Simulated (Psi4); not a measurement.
# CCSD/def2-SVP run of CH3BF3Ge+ (SMILES [CH3][Ge+]([F])[B](F)F)

What is the energy change on altering one bond length of CH3BF3Ge+ at CCSD/def2-SVP? 

Program for the calculation: Psi4 1.11.

**1. Starting point**

CH3BF3Ge+ has 9 atoms, charge +1, and is taken as a singlet. As SMILES, `[CH3][Ge+]([F])[B](F)F`. Geometry: a GFN2-xTB relaxation, a rough one for these elements and not checked as a minimum.

Bond lengths: C1–Ge2 2.003 Å, Ge2–F3 1.729 Å, Ge2–B4 2.228 Å, B4–F5 1.274 Å, B4–F6 1.276 Å, C1–H7 1.092 Å, C1–H8 1.097 Å, C1–H9 1.097 Å. Some angles: C1–Ge2–F3 103.8°, C1–Ge2–B4 154.9°, F3–Ge2–B4 101.3°, Ge2–B4–F5 115.3°, Ge2–B4–F6 119.5°, F5–B4–F6 125.2°, Ge2–C1–H7 111.8°, Ge2–C1–H8 107.1°, Ge2–C1–H9 107.2°, H7–C1–H8 110.9°.

**2. The energy at CCSD/def2-SVP**

ch3bf3ge.xyz reads:

```xyz
9
CH3BF3Ge
C     -1.827570    -0.232630    -0.019740
Ge     0.127990     0.202360    -0.000590
F      0.165210     1.931220    -0.020140
B      2.303130    -0.280720     0.029180
F      3.084040     0.724700     0.087070
F      2.676590    -1.500590    -0.012720
H     -2.003290    -1.308940    -0.075000
H     -2.263930     0.280640    -0.885140
H     -2.262170     0.183950     0.897070
```

job.py reads:

```python
import psi4

psi4.set_memory('1600 MB')
psi4.set_num_threads(1)
psi4.set_output_file('output.dat', False)

with open('ch3bf3ge.xyz') as f:
    atoms = ''.join(f.readlines()[2:])
geom = psi4.geometry('1 1\n' + atoms + 'symmetry c1')

psi4.set_options({
    'puream': True,
    'e_convergence': 1e-09,
    'd_convergence': 1e-08,
    'scf_type': 'pk',
    'num_frozen_docc': 14,
})

E, wfn = psi4.energy("ccsd/def2-SVP", return_wfn=True)
print(f'total energy {E:.8f} hartree = {E * 27.211386:.5f} eV')
for k, v in sorted(psi4.core.scalar_variables().items()):
    print(f'{k:45s} {v:18.10f}')
```

Command:

```sh
python job.py
```

output.dat:

```text
[...]
  Running in c1 symmetry.
[...]
  Nuclear repulsion =  431.116058451647575
[...]
  Multiplicity = 1
[...]
  Nalpha       = 36
  Nbeta        = 36
[...]
    Number of basis functions: 117
[...]
   @RHF iter   1: -2436.40311377407943   -4.10114e+00   1.72032e-02 ADIIS/DIIS
[...]
   @RHF iter  12: -2437.28887967619448   -1.77351e-11   9.87400e-09 DIIS
[...]
    Orbital Energies [Eh]
    ---------------------
    Doubly Occupied:
       1A   -405.510697     2A    -52.436112     3A    -46.538919
       4A    -46.536322     5A    -46.534768     6A    -26.527588
       7A    -26.526549     8A    -26.469524     9A    -11.470036
      10A     -7.983255    11A     -7.494222    12A     -5.476459
      13A     -5.469911    14A     -5.464838    15A     -1.957450
      16A     -1.949133    17A     -1.942208    18A     -1.940047
      19A     -1.936282    20A     -1.847389    21A     -1.821259
      22A     -1.719792    23A     -1.159888    24A     -1.034187
      25A     -0.991849    26A     -0.975054    27A     -0.935526
      28A     -0.917742    29A     -0.874053    30A     -0.873519
      31A     -0.842644    32A     -0.831069    33A     -0.788448
      34A     -0.780040    35A     -0.764153    36A     -0.658831
[...]
  @RHF Final Energy: -2437.28887967619448
   => Energetics <=
    Nuclear Repulsion Energy =            431.1160584516475751
    One-Electron Energy =               -4240.8503472211905319
    Two-Electron Energy =                1372.4454090933486441
    Total Energy =                      -2437.2888796761944832
[...]
 Multipole Moments:
 ------------------------------------------------------------------------------------
     Multipole            Electronic (a.u.)      Nuclear  (a.u.)        Total (a.u.)
 ------------------------------------------------------------------------------------
 L = 1.  Multiply by 2.5417464519 to convert [e a0] to [Debye]
 Dipole X            :          5.7674943           -7.2708893           -1.5033950
 Dipole Y            :          0.2598633           -1.5216615           -1.2617982
 Dipole Z            :          0.0668784           -0.0661785            0.0006999
 Magnitude           :                                                    1.9627358
[...]
      * MP2 total energy                      = -2438.267459271374264
[...]
      * CCSD total energy                     = -2438.287173637475462
```

The script printed:

```text
total energy -2438.28717364 hartree = -66349.17346 eV
CC D1 DIAGNOSTIC                                    0.0633283169
CC D2 DIAGNOSTIC                                    0.1654307958
CC NEW D1 DIAGNOSTIC                                0.0633283169
CC T1 DIAGNOSTIC                                    0.0156593747
CCSD CORRELATION ENERGY                            -0.9982939613
CCSD DOUBLES ENERGY                                -0.9982939613
CCSD ITERATIONS                                    19.0000000000
CCSD OPPOSITE-SPIN CORRELATION ENERGY              -0.7553309568
CCSD SAME-SPIN CORRELATION ENERGY                  -0.2429630045
CCSD SINGLES ENERGY                                 0.0000000000
CCSD TOTAL ENERGY                               -2438.2871736375
CURRENT CORRELATION ENERGY                         -0.9982939613
CURRENT ENERGY                                  -2438.2871736375
CURRENT REFERENCE ENERGY                        -2437.2888796762
DD SOLVATION ENERGY                                 0.0000000000
HF KINETIC ENERGY                                2436.3648257622
HF POTENTIAL ENERGY                             -4873.6537054384
HF TOTAL ENERGY                                 -2437.2888796762
HF VIRIAL RATIO                                     2.0003792757
MP2 CORRELATION ENERGY                             -0.9785795952
MP2 DOUBLES ENERGY                                 -0.9785795952
MP2 OPPOSITE-SPIN CORRELATION ENERGY               -0.7071228271
MP2 SAME-SPIN CORRELATION ENERGY                   -0.2714567681
MP2 SINGLES ENERGY                                 -0.0000000000
MP2 TOTAL ENERGY                                -2438.2674592714
NUCLEAR REPULSION ENERGY                          431.1160584516
ONE-ELECTRON ENERGY                             -4240.8503472212
PCM POLARIZATION ENERGY                             0.0000000000
PE ENERGY                                           0.0000000000
SCF ITERATION ENERGY                            -2437.2888796762
SCF ITERATIONS                                     12.0000000000
SCF TOTAL ENERGY                                -2437.2888796762
TWO-ELECTRON ENERGY                              1372.4454090933
```

Run time: 2.7 min. Hardware: 1 thread of AMD EPYC 7R43 (Zen 3), shared host; peak memory 1.3 GiB.

**3. The distorted shape**

ch3bf3ge.xyz reads:

```xyz
9
CH3BF3Ge
C     -1.478473    -0.643256     0.672597
Ge     0.477087    -0.208266     0.691747
F      0.514307     1.520594     0.672197
B      2.652227    -0.691346     0.721517
F      3.433137     0.314074     0.779407
F      3.025687    -1.911216     0.679617
H     -1.654193    -1.719566     0.617337
H     -2.263930     0.280640    -0.885140
H     -1.913073    -0.226676     1.589407
```

run_ase.py reads:

```python
import numpy as np
from ase.calculators.psi4 import Psi4
from ase.io import read

a = read('ch3bf3ge.xyz')
calc = Psi4(atoms=a, method='ccsd', basis='def2-SVP', memory='1600MB', num_threads=1, charge=1, multiplicity=1, label='ch3bf3ge', reference='rhf')
calc.psi4.set_options({'puream': True, 'e_convergence': 1e-09, 'd_convergence': 1e-08, 'scf_type': 'pk', 'num_frozen_docc': 14})
a.calc = calc

print(f'energy: {a.get_potential_energy():.6f} eV')
```

Command:

```sh
python run_ase.py
```

ch3bf3ge.dat:

```text
[...]
  Running in c1 symmetry.
[...]
  Nuclear repulsion =  427.921126362593498
[...]
  Multiplicity = 1
[...]
  Nalpha       = 36
  Nbeta        = 36
[...]
    Number of basis functions: 117
[...]
   @RHF iter   1: -2436.11858824437786   -4.15525e+00   1.75633e-02 ADIIS/DIIS
[...]
   @RHF iter  14: -2437.14120885753255    6.82121e-12   4.09492e-09 DIIS
[...]
    Orbital Energies [Eh]
    ---------------------
    Doubly Occupied:
       1A   -405.505139     2A    -52.430384     3A    -46.533216
       4A    -46.530638     5A    -46.529142     6A    -26.525955
       7A    -26.525081     8A    -26.462596     9A    -11.513802
      10A     -7.981992    11A     -7.488501    12A     -5.470650
      13A     -5.464325    14A     -5.459384    15A     -1.951581
      16A     -1.943277    17A     -1.936584    18A     -1.934701
      19A     -1.930884    20A     -1.845796    21A     -1.819670
      22A     -1.713177    23A     -1.124883    24A     -1.032392
      25A     -0.990250    26A     -0.970982    27A     -0.933940
      28A     -0.912079    29A     -0.872504    30A     -0.871738
      31A     -0.836549    32A     -0.824568    33A     -0.788754
      34A     -0.762600    35A     -0.672142    36A     -0.595341
[...]
  @RHF Final Energy: -2437.14120885753255
   => Energetics <=
    Nuclear Repulsion Energy =            427.9211263625934976
    One-Electron Energy =               -4234.7542808962762138
    Two-Electron Energy =                1369.6919456761499987
    Total Energy =                      -2437.1412088575325470
[...]
 Multipole Moments:
 ------------------------------------------------------------------------------------
     Multipole            Electronic (a.u.)      Nuclear  (a.u.)        Total (a.u.)
 ------------------------------------------------------------------------------------
 L = 1.  Multiply by 2.5417464519 to convert [e a0] to [Debye]
 Dipole X            :          5.9512656           -7.6213482           -1.6700826
 Dipole Y            :         -0.0790473           -1.1094335           -1.1884808
 Dipole Z            :          0.5961841           -0.7612165           -0.1650324
 Magnitude           :                                                    2.0564285
[...]
      * MP2 total energy                      = -2438.134624742937376
[...]
      * CCSD total energy                     = -2438.160741440424772
```

The script printed:

```text
energy: -66345.733125 eV
```

It took 3 min on 1 thread of AMD EPYC 7R43 (Zen 3), shared host; peak memory 1.3 GiB.

**4. Outcome**

At CCSD/def2-SVP, 14 core orbitals frozen:

| quantity | value |
| --- | --- |
| first shape: total energy | -2438.28717 Eh |
| first shape: HOMO energy (Hartree–Fock orbitals) | -17.93 eV |
| first shape: LUMO energy (Hartree–Fock orbitals) | -5.94 eV |
| first shape: HOMO–LUMO gap (Hartree–Fock orbitals) | 11.99 eV |
| first shape: correlation energy (14 core orbitals frozen) | -998.3 mEh |
| first shape: T1 diagnostic | 0.016 |
| distorted shape: total energy | -2438.16074 Eh |
| distorted shape: HOMO energy (Hartree–Fock orbitals) | -16.20 eV |
| distorted shape: LUMO energy (Hartree–Fock orbitals) | -5.99 eV |
| distorted shape: HOMO–LUMO gap (Hartree–Fock orbitals) | 10.21 eV |
| distorted shape: correlation energy (14 core orbitals frozen) | -1019.5 mEh |
| distorted shape: T1 diagnostic | 0.017 |
| energy change with the C1–H8 bond stretched from 1.097 to 1.974 Å | 3.440 eV |

In words: With the C1–H8 bond stretched from 1.097 to 1.974 Å the energy rises by 3.44 eV (332 kJ/mol). The first shape isn't relaxed at this level, so the change isn't measured from a minimum.
